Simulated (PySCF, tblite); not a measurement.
# C4H4Se: changes of charge, part 2 of 2

tblite 0.8.0 and PySCF 2.14.0. Atoms count from 0.

### 14 Single point (C₄H₄Se): wB97X-D3(BJ)/ma-def2-TZVP in N,N-dimethylformamide

Geometry: PBE0-D3(BJ)/ma-def2-SVP.

What the job is given:

```
{"job": {"kind": "sp", "xc": "wB97X", "basis": "ma-def2-TZVP", "d3": "d3bj", "grid": 2, "solvent": "N,N-dimethylformamide"}, "charge": 0, "multiplicity": 1}
C      0.638620    -0.745499    -0.160593
C     -0.781152    -0.581926    -0.180670
C     -1.212581     0.682448     0.108826
Se     0.206971     1.826958     0.446810
C      1.337907     0.388642     0.144204
H      1.129870    -1.698110    -0.371236
H     -1.469702    -1.398836    -0.407965
H     -2.242125     1.037467     0.151763
H      2.419615     0.500646     0.216977
```

Log:

```text
final grid: 79400 points
cycle   1  E = -2556.4262647489  dE = -4.180e-04  |g| = 1.332e-02  |ddm| = 3.656e-01
cycle   2  E = -2556.4263113469  dE = -4.660e-05  |g| = 9.418e-03  |ddm| = 9.484e-02
cycle   3  E = -2556.4263340654  dE = -2.272e-05  |g| = 1.679e-03  |ddm| = 1.523e-02
cycle   4  E = -2556.4263361551  dE = -2.090e-06  |g| = 9.573e-04  |ddm| = 1.731e-02
cycle   5  E = -2556.4263363579  dE = -2.028e-07  |g| = 1.746e-04  |ddm| = 1.851e-03
cycle   6  E = -2556.4263363780  dE = -2.009e-08  |g| = 6.277e-05  |ddm| = 7.603e-04
cycle   7  E = -2556.4263363844  dE = -6.378e-09  |g| = 2.387e-05  |ddm| = 5.966e-04
converged SCF energy = -2556.4263363844
```

Wall time 7.5 s (1 thread of Intel Xeon 6975P-C, shared host); peak memory 0.78 GiB.

### 15 Single point (C₄H₄Se+ (doublet), [CH]1C=C[Se+]=C1): wB97X-D3(BJ)/ma-def2-TZVP in N,N-dimethylformamide

Geometry: PBE0-D3(BJ)/ma-def2-SVP.

What the job is given:

```
{"job": {"kind": "sp", "xc": "wB97X", "basis": "ma-def2-TZVP", "d3": "d3bj", "grid": 2, "solvent": "N,N-dimethylformamide"}, "charge": 1, "multiplicity": 2}
C      0.559044    -0.827409    -0.006814
C     -0.569355    -0.429529    -0.691547
C     -1.002079     0.883889    -0.362389
Se     0.063371     1.719089     0.900458
C      1.058570     0.156730     0.888112
H      1.041412    -1.800945    -0.123573
H     -1.098294    -1.046303    -1.422227
H     -1.874163     1.388442    -0.790255
H      1.940938     0.042997     1.525836
```

Log:

```text
final grid: 79400 points
cycle   1  E = -2556.1896370122  dE = -3.054e-04  |g| = 6.268e-03  |ddm| = 1.160e-01
cycle   2  E = -2556.1896672093  dE = -3.020e-05  |g| = 4.135e-03  |ddm| = 3.517e-02
cycle   3  E = -2556.1896766825  dE = -9.473e-06  |g| = 1.278e-03  |ddm| = 7.447e-03
cycle   4  E = -2556.1896788925  dE = -2.210e-06  |g| = 3.907e-04  |ddm| = 7.640e-03
cycle   5  E = -2556.1896791493  dE = -2.567e-07  |g| = 1.780e-04  |ddm| = 1.239e-03
cycle   6  E = -2556.1896792731  dE = -1.238e-07  |g| = 8.236e-05  |ddm| = 7.268e-04
cycle   7  E = -2556.1896793068  dE = -3.374e-08  |g| = 4.062e-05  |ddm| = 3.654e-04
cycle   8  E = -2556.1896793138  dE = -6.998e-09  |g| = 1.993e-05  |ddm| = 1.691e-04
converged SCF energy = -2556.1896793138
```

Run time: 13 s. Hardware: 1 thread of Intel Xeon 6975P-C, shared host; peak memory 0.79 GiB.

### 16 Single point (C₄H₄Se− (doublet)): wB97X-D3(BJ)/ma-def2-TZVP

Geometry: PBE0-D3(BJ)/ma-def2-SVP, that of another charge or spin state.

What the job is given:

```
{"job": {"kind": "sp", "xc": "wB97X", "basis": "ma-def2-TZVP", "d3": "d3bj", "grid": 2}, "charge": -1, "multiplicity": 2}
C      0.638620    -0.745499    -0.160593
C     -0.781152    -0.581926    -0.180670
C     -1.212581     0.682448     0.108826
Se     0.206971     1.826958     0.446810
C      1.337907     0.388642     0.144204
H      1.129870    -1.698110    -0.371236
H     -1.469702    -1.398836    -0.407965
H     -2.242125     1.037467     0.151763
H      2.419615     0.500646     0.216977
```

Log:

```text
final grid: 79400 points
cycle   1  E = -2556.3804195704  dE = -5.161e-04  |g| = 1.052e-02  |ddm| = 4.393e+00
cycle   2  E = -2556.3805288184  dE = -1.092e-04  |g| = 8.285e-03  |ddm| = 3.437e+00
cycle   3  E = -2556.3805949125  dE = -6.609e-05  |g| = 2.495e-03  |ddm| = 1.804e+00
cycle   4  E = -2556.3806598188  dE = -6.491e-05  |g| = 2.408e-03  |ddm| = 2.535e+00
cycle   5  E = -2556.3807144168  dE = -5.460e-05  |g| = 2.462e-03  |ddm| = 1.897e+00
cycle   6  E = -2556.3806539358  dE =  6.048e-05  |g| = 2.382e-03  |ddm| = 1.989e+00
cycle   7  E = -2556.3801031215  dE =  5.508e-04  |g| = 2.412e-03  |ddm| = 2.433e+01
cycle   8  E = -2556.3800856141  dE =  1.751e-05  |g| = 2.339e-03  |ddm| = 1.607e+00
cycle   9  E = -2556.3800836384  dE =  1.976e-06  |g| = 2.228e-03  |ddm| = 6.207e-01
cycle  10  E = -2556.3800808468  dE =  2.792e-06  |g| = 9.071e-04  |ddm| = 8.824e+00
cycle  11  E = -2556.3800862827  dE = -5.436e-06  |g| = 5.699e-04  |ddm| = 8.327e-01
cycle  12  E = -2556.3800759801  dE =  1.030e-05  |g| = 4.909e-04  |ddm| = 4.489e+00
cycle  13  E = -2556.3800754658  dE =  5.143e-07  |g| = 2.889e-04  |ddm| = 2.010e+00
cycle  14  E = -2556.3800758888  dE = -4.230e-07  |g| = 1.059e-04  |ddm| = 1.310e+00
cycle  15  E = -2556.3800759975  dE = -1.087e-07  |g| = 4.656e-05  |ddm| = 1.595e-01
cycle  16  E = -2556.3800760182  dE = -2.071e-08  |g| = 3.266e-05  |ddm| = 1.173e-01
cycle  17  E = -2556.3800760338  dE = -1.567e-08  |g| = 2.756e-05  |ddm| = 5.708e-02
cycle  18  E = -2556.3800760433  dE = -9.477e-09  |g| = 2.768e-05  |ddm| = 3.929e-02
converged SCF energy = -2556.3800760433
```

Run time: 24 s. Hardware: 1 thread of Intel Xeon 6975P-C, shared host; peak memory 0.79 GiB.

### 17 Single point (C₄H₄Se− (doublet)): wB97X-D3(BJ)/ma-def2-TZVP in N,N-dimethylformamide

Geometry: PBE0-D3(BJ)/ma-def2-SVP, that of another charge or spin state.

Settings changed since step 16:

```diff
@@ -1,2 +1,2 @@
-{"job": {"kind": "sp", "xc": "wB97X", "basis": "ma-def2-TZVP", "d3": "d3bj", "grid": 2}, "charge": -1, "multiplicity": 2}
+{"job": {"kind": "sp", "xc": "wB97X", "basis": "ma-def2-TZVP", "d3": "d3bj", "grid": 2, "solvent": "N,N-dimethylformamide"}, "charge": -1, "multiplicity": 2}
 C      0.638620    -0.745499    -0.160593
```

Log (excerpt; [...] marks lines left out):

```text
final grid: 79400 points
cycle   1  E = -2556.4283864616  dE = -2.112e-03  |g| = 1.116e-02  |ddm| = 1.315e+01
cycle   2  E = -2556.4293327323  dE = -9.463e-04  |g| = 7.863e-03  |ddm| = 4.328e+00
cycle   3  E = -2556.4301612987  dE = -8.286e-04  |g| = 6.933e-03  |ddm| = 1.338e+00
cycle   4  E = -2556.4309872972  dE = -8.260e-04  |g| = 6.707e-03  |ddm| = 2.266e+00
cycle   5  E = -2556.4312494268  dE = -2.621e-04  |g| = 6.760e-03  |ddm| = 1.368e+00
cycle   6  E = -2556.4311014978  dE =  1.479e-04  |g| = 6.647e-03  |ddm| = 8.061e-01
cycle   7  E = -2556.4301279304  dE =  9.736e-04  |g| = 5.057e-03  |ddm| = 4.279e+00
cycle   8  E = -2556.4296010216  dE =  5.269e-04  |g| = 3.175e-03  |ddm| = 2.421e+00
cycle   9  E = -2556.4293573808  dE =  2.436e-04  |g| = 2.441e-03  |ddm| = 1.622e+00
cycle  10  E = -2556.4292404129  dE =  1.170e-04  |g| = 2.436e-03  |ddm| = 3.988e+00
[... 6 cycles left out ...]
cycle  17  E = -2556.4293297608  dE =  2.347e-06  |g| = 6.620e-04  |ddm| = 1.838e+00
cycle  18  E = -2556.4293293936  dE =  3.672e-07  |g| = 4.393e-04  |ddm| = 1.305e+00
cycle  19  E = -2556.4293314072  dE = -2.014e-06  |g| = 1.598e-04  |ddm| = 8.742e-01
cycle  20  E = -2556.4293318126  dE = -4.054e-07  |g| = 7.725e-05  |ddm| = 2.436e-01
cycle  21  E = -2556.4293318966  dE = -8.400e-08  |g| = 5.794e-05  |ddm| = 1.504e-01
cycle  22  E = -2556.4293319372  dE = -4.058e-08  |g| = 5.466e-05  |ddm| = 8.140e-02
cycle  23  E = -2556.4293319575  dE = -2.036e-08  |g| = 5.617e-05  |ddm| = 1.981e-02
cycle  24  E = -2556.4293319011  dE =  5.643e-08  |g| = 4.892e-05  |ddm| = 7.201e-02
cycle  25  E = -2556.4293318247  dE =  7.639e-08  |g| = 3.195e-05  |ddm| = 1.334e-01
cycle  26  E = -2556.4293318202  dE =  4.514e-09  |g| = 3.063e-05  |ddm| = 6.595e-02
converged SCF energy = -2556.4293318202
```

It took 33 s on 1 thread of Intel Xeon 6975P-C, shared host; peak memory 0.79 GiB.

### 18 Changes of charge: wB97X-D3(BJ)/ma-def2-TZVP

This step combines the energies above: geometries from PBE0-D3(BJ)/ma-def2-SVP, zero-point and thermal terms from PBE0-D3(BJ)/ma-def2-SVP.

Settings changed since step 17:

```diff
@@ -1,2 +1,2 @@
-{"job": {"kind": "sp", "xc": "wB97X", "basis": "ma-def2-TZVP", "d3": "d3bj", "grid": 2, "solvent": "N,N-dimethylformamide"}, "charge": -1, "multiplicity": 2}
+{"job": {"kind": "rx", "dirs": [1, -1], "geom": {"xc": "PBE0", "basis": "ma-def2-SVP", "d3": "d3bj", "grid": 1}, "hess": 1, "level": {"xc": "wB97X", "basis": "ma-def2-TZVP", "d3": "d3bj", "solvents": ["N,N-dimethylformamide"]}}, "charge": 0, "multiplicity": 1}
 C      0.638620    -0.745499    -0.160593
```

Output (the driver's rows laid out field by field):

```text
ionisation and electron attachment, wB97X-D3(BJ)/ma-def2-TZVP // PBE0-D3(BJ)/ma-def2-SVP

row 1
  change                  oxidation
  charge                  1
  multiplicity            2
  vertical_ev             8.906
  vertical_s2             0.772
  formula                 C4H4Se
  smiles                  [CH]1C=C[Se+]=C1
  kept                    yes
  pieces                  1
  point_group             C2v
  adiabatic_electronic_ev 8.7299
  adiabatic_ev            8.6901
  free_energy_ev          8.6657
  s2                      0.776
  bonds_moved             1 2 1.367 1.421; 0 4 1.367 1.421; 0 1 1.429 1.379
  spin_on                 4 C 0.523; 2 C 0.521; 3 Se -0.118
  charge_moved            3 Se 0.22; 4 C 0.188; 2 C 0.187; 1 C 0.083
  vertical_back_ev        8.473
  relaxation_parent_ev    0.2569
  relaxation_ion_ev       0.1761
  reorganisation_ev       0.433
  solution                solvent N,N-dimethylformamide, absolute_potential_v 6.3755, solvation_parent_kj -12.5, solvation_ion_kj -233.46

row 2
  change                  reduction
  charge                  -1
  multiplicity            2
  vertical_ev             -1.1293
  vertical_s2             0.75
  unbound                 yes
```

Run time: 11 min. Hardware: 1 thread of Intel Xeon 6975P-C, shared host; peak memory 0.79 GiB.

Energy taken up on oxidation, or given off on reduction (eV; adiabatic with zero-point energy):

```
                    change           product  vertical  adiabatic  free energy  reorganisation  ⟨S²⟩
oxidation (multiplicity 2)  [CH]1C=C[Se+]=C1      8.91       8.69         8.67            0.43  0.78
reduction (multiplicity 2)                 –     -1.13          –            –               –     –
```

On oxidation to multiplicity 2 charge changes most on Se3 (+0.22 e), C4 (+0.19 e), C2 (+0.19 e); the spin sits on C4 (0.52), C2 (0.52), Se3 (-0.12); the bond C1–C2 goes from 1.367 to 1.421 Å; the absolute potential is 6.38 V in N,N-dimethylformamide.

### 19 Outcome

What follows sums up all 2 parts.

| quantity | value |
| --- | --- |
| strongest single infrared mode (GFN2-xTB) | 1433 cm⁻¹, 44 km/mol |
| zero-point energy (GFN2-xTB) | 39.6 kcal/mol |
| point group | C2v |
| rotational constants (main isotopes) | 7.62, 3.39, 2.35 GHz |
| ionisation energy (wB97X-D3(BJ)/ma-def2-TZVP) | vertical 8.91 eV, adiabatic 8.69 eV |
| electron affinity (wB97X-D3(BJ)/ma-def2-TZVP) | vertical -1.13 eV (unbound: the value hangs on the basis) |

No mode is imaginary among the 21: a minimum at this level. The strongest single mode, at 1433 cm⁻¹, is carried by C0, C1, C4, C2. GFN2-xTB is a fitted tight-binding method: band positions and strengths are rough. Its intensities can rank the bands wrongly. The optimisation took 2 steps and gained 0.030 eV; among the close pairs (by a distance rule), C0–H5 changed most, from 1.077 to 1.092 Å (PBE0/ma-def2-SVP). Steps that list no spin-orbit terms leave them out, which matters at and beside the heavy atoms. At wB97X-D3(BJ)/ma-def2-TZVP, relaxation with the zero-point term after oxidation moves the energy taken up from 8.91 eV (vertical) to 8.69 eV (adiabatic, with zero-point energy).
